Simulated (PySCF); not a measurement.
# C3H8BFS: core binding energies at several levels of theory, part 4 of 4

PySCF 2.14.0. Atoms count from 0.

**9. Core-electron binding energies: SCAN, X2C**

Job settings and geometry (Å):

```
{"job": {"kind": "xps", "basis": "def2-TZVP"}, "charge": 0, "multiplicity": 1}
F      2.728560     0.629744    -0.389714
C      1.861739    -0.308745     0.063970
S      0.514990    -0.584660    -1.113477
B     -1.022657    -1.084566     0.305045
C     -1.181319     0.519147     0.497705
C     -0.494240     0.926378    -0.798473
H      2.369386    -1.280080     0.176157
H      1.438725     0.006809     1.029779
H     -0.507137    -1.786450     1.155751
H     -1.834364    -1.628536    -0.419415
H     -2.214020     0.893423     0.569820
H     -0.636102     0.911390     1.370768
H     -1.181632     0.971971    -1.655885
H      0.145154     1.822962    -0.814857
```

Level: delta-SCF UKS SCAN, def2-TZVP on the ionised atom, pcseg-1 elsewhere, spin-free X2C.

Standard output:

```text
ground state, core basis on atom 0 (F), 145 functions
  cycle   1  E = -642.91466404  |g| = 6.32e-01
  cycle   2  E = -642.77553732  |g| = 1.07e+00
  cycle   3  E = -642.99831574  |g| = 1.08e-01
  cycle   4  E = -643.00066669  |g| = 4.55e-02
  cycle   5  E = -643.00117240  |g| = 1.06e-02
  cycle   6  E = -643.00120161  |g| = 3.77e-03
  cycle   7  E = -643.00120370  |g| = 1.33e-03
  cycle   8  E = -643.00120249  |g| = 3.88e-04
  E(ground) = -643.02073482 Eh
hole in F 1s of atom 0
  cycle   1  E = -616.62677267  |g| = 2.46e+00
  cycle   2  E = -614.96600878  |g| = 2.35e+00
  cycle   3  E = -616.57572547  |g| = 1.18e+00
  cycle   4  E = -617.44341581  |g| = 3.41e-01
  cycle   5  E = -617.48269222  |g| = 1.48e-01
  cycle   6  E = -617.49193185  |g| = 7.56e-02
  cycle   7  E = -617.49506690  |g| = 6.84e-03
  cycle   8  E = -617.49509056  |g| = 3.29e-03
  cycle   9  E = -617.49509486  |g| = 1.09e-03
  cycle  10  E = -617.49509634  |g| = 3.83e-04
  E(ion) = -617.52135282 Eh   <S^2> = 0.7567   hole on atom = 1.000   binding energy = 693.874 eV
ground state, core basis on atom 1 (C), 145 functions
  cycle   1  E = -642.96476725  |g| = 7.82e-02
  cycle   2  E = -642.96282446  |g| = 1.35e-01
  cycle   3  E = -642.96569319  |g| = 6.82e-03
  cycle   4  E = -642.96570253  |g| = 2.08e-03
  cycle   5  E = -642.96570278  |g| = 9.30e-04
  cycle   6  E = -642.96570396  |g| = 2.10e-04
  E(ground) = -642.98363902 Eh
hole in C 1s of atom 1
  cycle   1  E = -631.59426512  |g| = 1.47e+00
  cycle   2  E = -627.06759199  |g| = 2.84e+00
  cycle   3  E = -631.50162582  |g| = 1.08e+00
  cycle   4  E = -632.04841286  |g| = 4.89e-01
  cycle   5  E = -632.13173165  |g| = 1.84e-01
  cycle   6  E = -632.14262192  |g| = 7.15e-02
  cycle   7  E = -632.14498836  |g| = 1.57e-02
  cycle   8  E = -632.14512920  |g| = 8.08e-03
  cycle   9  E = -632.14517759  |g| = 3.02e-03
  cycle  10  E = -632.14518504  |g| = 1.74e-03
  cycle  11  E = -632.14518788  |g| = 8.71e-04
  cycle  12  E = -632.14518880  |g| = 4.15e-04
  E(ion) = -632.16441789 Eh   <S^2> = 0.7772   hole on atom = 1.000   binding energy = 294.406 eV
ground state, core basis on atom 2 (S), 147 functions
  cycle   1  E = -642.98337398  |g| = 4.52e-02
  cycle   2  E = -642.98282948  |g| = 6.14e-02
  cycle   3  E = -642.98385306  |g| = 1.03e-02
  cycle   4  E = -642.98387281  |g| = 4.02e-03
  cycle   5  E = -642.98387700  |g| = 1.01e-03
  cycle   6  E = -642.98387887  |g| = 4.29e-04
  E(ground) = -642.98904885 Eh
hole in S 1s of atom 2
  cycle   1  E = -550.68312639  |g| = 3.45e+00
  cycle   2  E = -549.77795453  |g| = 2.29e+00
  cycle   3  E = -550.26025022  |g| = 1.52e+00
  cycle   4  E = -551.74522701  |g| = 2.29e-01
  cycle   5  E = -551.74946376  |g| = 2.08e-01
  cycle   6  E = -551.77097254  |g| = 3.33e-02
  cycle   7  E = -551.77145609  |g| = 1.54e-02
  cycle   8  E = -551.77158460  |g| = 3.52e-03
  cycle   9  E = -551.77159001  |g| = 1.76e-03
  cycle  10  E = -551.77159083  |g| = 5.35e-04
  cycle  11  E = -551.77159163  |g| = 1.30e-04
  E(ion) = -551.77106214 Eh   <S^2> = 0.7515   hole on atom = 1.000   binding energy = 2482.168 eV
hole in S 2p of atom 2
  cycle   1  E = -636.25428844  |g| = 1.47e+00
  cycle   2  E = -635.41493648  |g| = 1.68e+00
  cycle   3  E = -636.50150819  |g| = 5.68e-01
  cycle   4  E = -636.67845389  |g| = 1.97e-01
  cycle   5  E = -636.68851167  |g| = 1.17e-01
  cycle   6  E = -636.69415234  |g| = 2.23e-02
  cycle   7  E = -636.69436167  |g| = 8.67e-03
  cycle   8  E = -636.69439962  |g| = 2.00e-03
  cycle   9  E = -636.69440032  |g| = 1.51e-03
  cycle  10  E = -636.69440315  |g| = 5.05e-04
  cycle  11  E = -636.69440229  |g| = 1.59e-04
  E(ion) = -636.70789391 Eh   <S^2> = 0.7540   hole on atom = 1.001   binding energy = 170.919 eV
  2p3/2 = 170.658 eV   2p1/2 = 171.875 eV
ground state, core basis on atom 3 (B), 145 functions
  cycle   1  E = -642.95433446  |g| = 3.88e-02
  cycle   2  E = -642.95394037  |g| = 5.03e-02
  cycle   3  E = -642.95466384  |g| = 7.57e-03
  cycle   4  E = -642.95467853  |g| = 2.40e-03
  cycle   5  E = -642.95467823  |g| = 6.68e-04
  cycle   6  E = -642.95467778  |g| = 1.90e-04
  E(ground) = -642.97425047 Eh
hole in B 1s of atom 3
  cycle   1  E = -635.37492314  |g| = 1.15e+00
  cycle   2  E = -634.28916974  |g| = 1.60e+00
  cycle   3  E = -635.63289768  |g| = 4.83e-01
  cycle   4  E = -635.75478532  |g| = 2.27e-01
  cycle   5  E = -635.78325505  |g| = 7.10e-02
  cycle   6  E = -635.78595267  |g| = 2.58e-02
  cycle   7  E = -635.78633377  |g| = 9.26e-03
  cycle   8  E = -635.78640869  |g| = 5.72e-03
  cycle   9  E = -635.78644729  |g| = 3.28e-03
  cycle  10  E = -635.78646443  |g| = 2.00e-03
  cycle  11  E = -635.78647265  |g| = 7.70e-04
  cycle  12  E = -635.78647302  |g| = 3.68e-04
  E(ion) = -635.80780430 Eh   <S^2> = 0.7921   hole on atom = 1.000   binding energy = 195.009 eV
ground state, core basis on atom 4 (C), 145 functions
  cycle   1  E = -642.96125838  |g| = 1.91e-02
  cycle   2  E = -642.96118767  |g| = 2.37e-02
  cycle   3  E = -642.96135035  |g| = 3.58e-03
  cycle   4  E = -642.96135317  |g| = 1.39e-03
  cycle   5  E = -642.96135486  |g| = 4.92e-04
  E(ground) = -642.97947835 Eh
hole in C 1s of atom 4
  cycle   1  E = -631.73543610  |g| = 1.47e+00
  cycle   2  E = -631.05925144  |g| = 1.69e+00
  cycle   3  E = -632.20849521  |g| = 4.03e-01
  cycle   4  E = -632.26708151  |g| = 1.81e-01
  cycle   5  E = -632.28664675  |g| = 4.76e-02
  cycle   6  E = -632.28786862  |g| = 1.20e-02
  cycle   7  E = -632.28793321  |g| = 5.39e-03
  cycle   8  E = -632.28795027  |g| = 2.12e-03
  cycle   9  E = -632.28795308  |g| = 1.30e-03
  cycle  10  E = -632.28795434  |g| = 5.22e-04
  cycle  11  E = -632.28795472  |g| = 1.52e-04
  E(ion) = -632.30552868 Eh   <S^2> = 0.7672   hole on atom = 1.000   binding energy = 290.453 eV
ground state, core basis on atom 5 (C), 145 functions
  cycle   1  E = -642.96249133  |g| = 2.26e-02
  cycle   2  E = -642.96241976  |g| = 2.76e-02
  cycle   3  E = -642.96261466  |g| = 3.43e-03
  cycle   4  E = -642.96261636  |g| = 1.96e-03
  cycle   5  E = -642.96261716  |g| = 5.38e-04
  cycle   6  E = -642.96261609  |g| = 1.03e-04
  E(ground) = -642.98094992 Eh
hole in C 1s of atom 5
  cycle   1  E = -631.66435900  |g| = 1.48e+00
  cycle   2  E = -630.51934000  |g| = 1.95e+00
  cycle   3  E = -632.10236393  |g| = 4.96e-01
  cycle   4  E = -632.20863232  |g| = 1.80e-01
  cycle   5  E = -632.22472260  |g| = 7.09e-02
  cycle   6  E = -632.22731294  |g| = 1.54e-02
  cycle   7  E = -632.22746807  |g| = 5.03e-03
  cycle   8  E = -632.22749810  |g| = 3.36e-03
  cycle   9  E = -632.22750999  |g| = 1.91e-03
  cycle  10  E = -632.22751363  |g| = 1.18e-03
  cycle  11  E = -632.22751360  |g| = 3.36e-04
  E(ion) = -632.24607241 Eh   <S^2> = 0.7792   hole on atom = 1.000   binding energy = 292.111 eV
```

It took 31 s on 1 thread of Intel Xeon 6975P-C, shared host; peak memory 0.52 GiB.

The holes in one table. −ε is the ground-state orbital energy:

| hole | stands for | environment | ΔSCF (eV; 2p as the shell's mean) | −ε (eV) | ⟨S²⟩ |
| --- | --- | --- | --- | --- | --- |
| F1s on F0 | F0 | fluorine on an sp3 carbon | 693.87 | 667.3 | 0.757 |
| C1s on C1 | C1 | sp3 CH2 bonded to F and S | 294.41 | 277.1 | 0.777 |
| S1s on S2 | S2 | sulfur bonded to 2 C, B, in a 4-membered ring | 2482.17 | 2417.3 | 0.751 |
| S2p on S2 | S2 | sulfur bonded to 2 C, B, in a 4-membered ring | 171.06 | 159.5 | 0.754 |
| B1s on B3 | B3 | boron bonded to C, S, 2 H, in a 4-membered ring | 195.01 | 179.3 | 0.792 |
| C1s on C4 | C4 | sp3 CH2 bonded to B | 290.45 | 273.1 | 0.767 |
| C1s on C5 | C5 | sp3 CH2 bonded to S | 292.11 | 275.1 | 0.779 |

With the spin-orbit splitting: S2 2p3/2 170.66, 2p1/2 171.87 eV. The table gives each 2p level as the mean over the whole 2p shell (two parts 2p3/2, one part 2p1/2), which differs a little from the single hole in the log.

**10. Core-electron binding energies: SCAN, non-relativistic**

Same as in step 9 but for these lines:

```diff
@@ -1,2 +1,2 @@
-{"job": {"kind": "xps", "basis": "def2-TZVP"}, "charge": 0, "multiplicity": 1}
+{"job": {"kind": "xps", "x2c": false}, "charge": 0, "multiplicity": 1}
 F      2.728560     0.629744    -0.389714
```

Method: delta-SCF UKS SCAN, pcX-2 on the ionised atom, pcseg-1 elsewhere, non-relativistic.

Standard output:

```text
ground state, core basis on atom 0 (F), 159 functions
  cycle   1  E = -641.80959067  |g| = 6.39e-01
  cycle   2  E = -641.66814252  |g| = 1.08e+00
  cycle   3  E = -641.89380754  |g| = 1.08e-01
  cycle   4  E = -641.89596875  |g| = 5.08e-02
  cycle   5  E = -641.89657478  |g| = 1.19e-02
  cycle   6  E = -641.89660985  |g| = 4.21e-03
  cycle   7  E = -641.89661666  |g| = 1.58e-03
  cycle   8  E = -641.89661680  |g| = 4.13e-04
  E(ground) = -641.91665454 Eh
hole in F 1s of atom 0
  cycle   1  E = -615.54700183  |g| = 2.57e+00
  cycle   2  E = -613.84462262  |g| = 2.60e+00
  cycle   3  E = -615.60260755  |g| = 1.13e+00
  cycle   4  E = -616.37455539  |g| = 3.70e-01
  cycle   5  E = -616.43010413  |g| = 1.35e-01
  cycle   6  E = -616.43749874  |g| = 7.14e-02
  cycle   7  E = -616.44030221  |g| = 6.95e-03
  cycle   8  E = -616.44032211  |g| = 4.06e-03
  cycle   9  E = -616.44033164  |g| = 1.26e-03
  cycle  10  E = -616.44033057  |g| = 3.67e-04
  E(ion) = -616.46685269 Eh   <S^2> = 0.7573   hole on atom = 1.000   binding energy = 692.524 eV
ground state, core basis on atom 1 (C), 159 functions
  cycle   1  E = -641.85892911  |g| = 8.14e-02
  cycle   2  E = -641.85729576  |g| = 1.24e-01
  cycle   3  E = -641.85970187  |g| = 1.22e-02
  cycle   4  E = -641.85972308  |g| = 5.00e-03
  cycle   5  E = -641.85972879  |g| = 1.12e-03
  cycle   6  E = -641.85972952  |g| = 2.46e-04
  E(ground) = -641.87763552 Eh
hole in C 1s of atom 1
  cycle   1  E = -630.48921652  |g| = 1.50e+00
  cycle   2  E = -625.86658828  |g| = 3.04e+00
  cycle   3  E = -630.48466559  |g| = 1.02e+00
  cycle   4  E = -630.96274034  |g| = 4.88e-01
  cycle   5  E = -631.04336105  |g| = 1.77e-01
  cycle   6  E = -631.05391799  |g| = 6.27e-02
  cycle   7  E = -631.05569357  |g| = 1.59e-02
  cycle   8  E = -631.05581313  |g| = 9.17e-03
  cycle   9  E = -631.05586814  |g| = 2.87e-03
  cycle  10  E = -631.05587532  |g| = 1.66e-03
  cycle  11  E = -631.05587643  |g| = 9.33e-04
  cycle  12  E = -631.05587719  |g| = 3.89e-04
  E(ion) = -631.07548045 Eh   <S^2> = 0.7783   hole on atom = 1.000   binding energy = 293.942 eV
ground state, core basis on atom 2 (S), 170 functions
  cycle   1  E = -641.88816178  |g| = 5.13e-02
  cycle   2  E = -641.88770932  |g| = 6.00e-02
  cycle   3  E = -641.88846526  |g| = 1.38e-02
  cycle   4  E = -641.88851675  |g| = 3.85e-03
  cycle   5  E = -641.88851794  |g| = 1.84e-03
  cycle   6  E = -641.88852088  |g| = 2.57e-04
  E(ground) = -641.89399483 Eh
hole in S 1s of atom 2
  cycle   1  E = -549.90079677  |g| = 5.04e+00
  cycle   2  E = -549.14547696  |g| = 2.60e+00
  cycle   3  E = -549.02659024  |g| = 1.78e+00
  cycle   4  E = -551.05138653  |g| = 3.49e-01
  cycle   5  E = -551.08661945  |g| = 2.41e-01
  cycle   6  E = -551.11352164  |g| = 5.11e-02
  cycle   7  E = -551.11439835  |g| = 2.57e-02
  cycle   8  E = -551.11472308  |g| = 6.81e-03
  cycle   9  E = -551.11474191  |g| = 3.28e-03
  cycle  10  E = -551.11474496  |g| = 8.64e-04
  cycle  11  E = -551.11474594  |g| = 2.07e-04
  E(ion) = -551.11156900 Eh   <S^2> = 0.7517   hole on atom = 1.000   binding energy = 2470.316 eV
hole in S 2p of atom 2
  cycle   1  E = -635.16675978  |g| = 1.53e+00
  cycle   2  E = -634.40488870  |g| = 1.72e+00
  cycle   3  E = -635.44100914  |g| = 5.51e-01
  cycle   4  E = -635.59894983  |g| = 2.00e-01
  cycle   5  E = -635.60834358  |g| = 1.20e-01
  cycle   6  E = -635.61407805  |g| = 2.41e-02
  cycle   7  E = -635.61427190  |g| = 1.26e-02
  cycle   8  E = -635.61434888  |g| = 2.09e-03
  cycle   9  E = -635.61435156  |g| = 1.68e-03
  cycle  10  E = -635.61435270  |g| = 6.15e-04
  cycle  11  E = -635.61435209  |g| = 1.82e-04
  E(ion) = -635.62738659 Eh   <S^2> = 0.7541   hole on atom = 1.001   binding energy = 170.523 eV
  2p3/2 = 170.257 eV   2p1/2 = 171.481 eV
ground state, core basis on atom 3 (B), 159 functions
  cycle   1  E = -641.84731720  |g| = 4.41e-02
  cycle   2  E = -641.84704058  |g| = 4.29e-02
  cycle   3  E = -641.84753097  |g| = 1.30e-02
  cycle   4  E = -641.84757875  |g| = 3.74e-03
  cycle   5  E = -641.84758102  |g| = 6.58e-04
  cycle   6  E = -641.84758061  |g| = 2.09e-04
  E(ground) = -641.86762326 Eh
hole in B 1s of atom 3
  cycle   1  E = -634.27012081  |g| = 1.17e+00
  cycle   2  E = -633.09976192  |g| = 1.77e+00
  cycle   3  E = -634.58163256  |g| = 4.24e-01
  cycle   4  E = -634.65137982  |g| = 2.69e-01
  cycle   5  E = -634.69370886  |g| = 6.24e-02
  cycle   6  E = -634.69564531  |g| = 2.62e-02
  cycle   7  E = -634.69601967  |g| = 1.17e-02
  cycle   8  E = -634.69610606  |g| = 6.12e-03
  cycle   9  E = -634.69613790  |g| = 3.55e-03
  cycle  10  E = -634.69615493  |g| = 2.13e-03
  cycle  11  E = -634.69616297  |g| = 7.77e-04
  cycle  12  E = -634.69616469  |g| = 3.44e-04
  E(ion) = -634.71711990 Eh   <S^2> = 0.7993   hole on atom = 1.000   binding energy = 194.575 eV
ground state, core basis on atom 4 (C), 159 functions
  cycle   1  E = -641.85536165  |g| = 4.09e-02
  cycle   2  E = -641.85528578  |g| = 2.34e-02
  cycle   3  E = -641.85536106  |g| = 1.71e-02
  cycle   4  E = -641.85544864  |g| = 2.06e-03
  cycle   5  E = -641.85545078  |g| = 5.72e-04
  cycle   6  E = -641.85544972  |g| = 1.08e-04
  E(ground) = -641.87342695 Eh
hole in C 1s of atom 4
  cycle   1  E = -630.63180813  |g| = 1.51e+00
  cycle   2  E = -629.91047613  |g| = 1.85e+00
  cycle   3  E = -631.14342309  |g| = 3.51e-01
  cycle   4  E = -631.18025217  |g| = 1.78e-01
  cycle   5  E = -631.19836351  |g| = 5.62e-02
  cycle   6  E = -631.19997136  |g| = 1.14e-02
  cycle   7  E = -631.20001154  |g| = 8.73e-03
  cycle   8  E = -631.20004960  |g| = 2.11e-03
  cycle   9  E = -631.20005153  |g| = 1.38e-03
  cycle  10  E = -631.20005375  |g| = 6.55e-04
  cycle  11  E = -631.20005427  |g| = 1.51e-04
  E(ion) = -631.21777065 Eh   <S^2> = 0.7689   hole on atom = 1.000   binding energy = 289.955 eV
ground state, core basis on atom 5 (C), 159 functions
  cycle   1  E = -641.85639007  |g| = 4.22e-02
  cycle   2  E = -641.85632599  |g| = 2.59e-02
  cycle   3  E = -641.85642404  |g| = 1.63e-02
  cycle   4  E = -641.85648814  |g| = 3.62e-03
  cycle   5  E = -641.85649176  |g| = 6.72e-04
  cycle   6  E = -641.85649225  |g| = 1.09e-04
  E(ground) = -641.87475797 Eh
hole in C 1s of atom 5
  cycle   1  E = -630.56052566  |g| = 1.51e+00
  cycle   2  E = -629.36570345  |g| = 2.11e+00
  cycle   3  E = -631.05116531  |g| = 4.28e-01
  cycle   4  E = -631.11850169  |g| = 1.97e-01
  cycle   5  E = -631.13732578  |g| = 6.80e-02
  cycle   6  E = -631.13951459  |g| = 1.59e-02
  cycle   7  E = -631.13966929  |g| = 7.02e-03
  cycle   8  E = -631.13971009  |g| = 4.09e-03
  cycle   9  E = -631.13972333  |g| = 2.40e-03
  cycle  10  E = -631.13973044  |g| = 1.09e-03
  cycle  11  E = -631.13972839  |g| = 3.82e-04
  E(ion) = -631.15857968 Eh   <S^2> = 0.7828   hole on atom = 1.000   binding energy = 291.602 eV
```

It took 33 s on 1 thread of Intel Xeon 6975P-C, shared host; peak memory 0.63 GiB.

Binding energies by hole, beside the orbital energy of the ground state; the difference holds orbital relaxation and, for a density functional, its self-interaction error:

| hole | stands for | environment | ΔSCF (eV; 2p as the shell's mean) | −ε (eV) | ⟨S²⟩ |
| --- | --- | --- | --- | --- | --- |
| F1s on F0 | F0 | fluorine on an sp3 carbon | 692.52 | 666.7 | 0.757 |
| C1s on C1 | C1 | sp3 CH2 bonded to F and S | 293.94 | 277.1 | 0.778 |
| S1s on S2 | S2 | sulfur bonded to 2 C, B, in a 4-membered ring | 2470.32 | 2408.7 | 0.752 |
| S2p on S2 | S2 | sulfur bonded to 2 C, B, in a 4-membered ring | 170.66 | 159.3 | 0.754 |
| B1s on B3 | B3 | boron bonded to C, S, 2 H, in a 4-membered ring | 194.58 | 179.3 | 0.799 |
| C1s on C4 | C4 | sp3 CH2 bonded to B | 289.96 | 273.1 | 0.769 |
| C1s on C5 | C5 | sp3 CH2 bonded to S | 291.60 | 275.1 | 0.783 |

With the spin-orbit splitting: S2 2p3/2 170.26, 2p1/2 171.48 eV. The table gives each 2p level as the mean over the whole 2p shell (two parts 2p3/2, one part 2p1/2), which differs a little from the single hole in the log.

**11. Outcome**

What follows sums up all 4 parts.

| quantity | value |
| --- | --- |
| point group | C1 |
| rotational constants (main isotopes) | 4.94, 1.96, 1.85 GHz |
| C1s binding energies, SCAN/pcX-2 | C1 294.04, C5 291.70, C4 290.06 eV |
| F1s binding energies, SCAN/pcX-2 | F0 693.16 eV |
| S1s binding energies, SCAN/pcX-2 | S2 2478.04 eV |
| S2p binding energies, SCAN/pcX-2 | S2 170.63 eV |
| B1s binding energies, SCAN/pcX-2 | B3 194.62 eV |
| C1s binding energies, B3LYP/pcX-2 | C1 294.08, C5 291.75, C4 290.11 eV |
| F1s binding energies, B3LYP/pcX-2 | F0 692.84 eV |
| S1s binding energies, B3LYP/pcX-2 | S2 2475.92 eV |
| S2p binding energies, B3LYP/pcX-2 | S2 170.33 eV |
| B1s binding energies, B3LYP/pcX-2 | B3 194.89 eV |
| C1s binding energies, PBE0/pcX-2 | C1 293.56, C5 291.28, C4 289.61 eV |
| F1s binding energies, PBE0/pcX-2 | F0 692.28 eV |
| S1s binding energies, PBE0/pcX-2 | S2 2475.35 eV |
| S2p binding energies, PBE0/pcX-2 | S2 170.20 eV |
| B1s binding energies, PBE0/pcX-2 | B3 194.25 eV |
| C1s binding energies, PBE/pcX-2 | C1 293.02, C5 290.85, C4 289.23 eV |
| F1s binding energies, PBE/pcX-2 | F0 692.01 eV |
| S1s binding energies, PBE/pcX-2 | S2 2473.97 eV |
| S2p binding energies, PBE/pcX-2 | S2 169.77 eV |
| B1s binding energies, PBE/pcX-2 | B3 193.82 eV |
| C1s binding energies, HF/pcX-2 | C1 294.13, C5 291.54, C4 289.87 eV |
| F1s binding energies, HF/pcX-2 | F0 692.27 eV |
| S1s binding energies, HF/pcX-2 | S2 2478.82 eV |
| S2p binding energies, HF/pcX-2 | S2 169.96 eV |
| C1s binding energies, SCAN/pcX-1 | C1 294.03, C5 291.70, C4 290.06 eV |
| F1s binding energies, SCAN/pcX-1 | F0 693.26 eV |
| S1s binding energies, SCAN/pcX-1 | S2 2478.08 eV |
| S2p binding energies, SCAN/pcX-1 | S2 170.79 eV |
| B1s binding energies, SCAN/pcX-1 | B3 194.62 eV |
| C1s binding energies, SCAN/def2-TZVP | C1 294.41, C5 292.11, C4 290.45 eV |
| F1s binding energies, SCAN/def2-TZVP | F0 693.87 eV |
| S1s binding energies, SCAN/def2-TZVP | S2 2482.17 eV |
| S2p binding energies, SCAN/def2-TZVP | S2 171.06 eV |
| B1s binding energies, SCAN/def2-TZVP | B3 195.01 eV |
| C1s binding energies, SCAN/pcX-2, non-relativistic | C1 293.94, C5 291.60, C4 289.96 eV |
| F1s binding energies, SCAN/pcX-2, non-relativistic | F0 692.52 eV |
| S1s binding energies, SCAN/pcX-2, non-relativistic | S2 2470.32 eV |
| S2p binding energies, SCAN/pcX-2, non-relativistic | S2 170.66 eV |
| B1s binding energies, SCAN/pcX-2, non-relativistic | B3 194.58 eV |

**Reading.** Single values in the summary come from the first sound run of each kind (SCAN/pcX-2), which need not be the best level. The start of the PBE0/def2-SVP relaxation was shaken at random by about 0.01 Å, so part of the energy gained, and of the first lengths quoted, undoes that. At PBE0/pcX-2: The C1s levels kept as sound span 3.95 eV, from C4 (sp3 CH2 bonded to B) up to C1 (sp3 CH2 bonded to F and S). At PBE/pcX-2: The C1s levels kept as sound span 3.79 eV, from C4 (sp3 CH2 bonded to B) up to C1 (sp3 CH2 bonded to F and S). At SCAN/pcX-1: C1 (sp3 CH2 bonded to F and S) binds its C1s electron 3.97 eV more tightly than C4 (sp3 CH2 bonded to B). At SCAN/def2-TZVP: C1 (sp3 CH2 bonded to F and S) binds its C1s electron 3.95 eV more tightly than C4 (sp3 CH2 bonded to B). At SCAN/pcX-2, non-relativistic: The C1s levels kept as sound span 3.99 eV, from C4 (sp3 CH2 bonded to B) up to C1 (sp3 CH2 bonded to F and S).
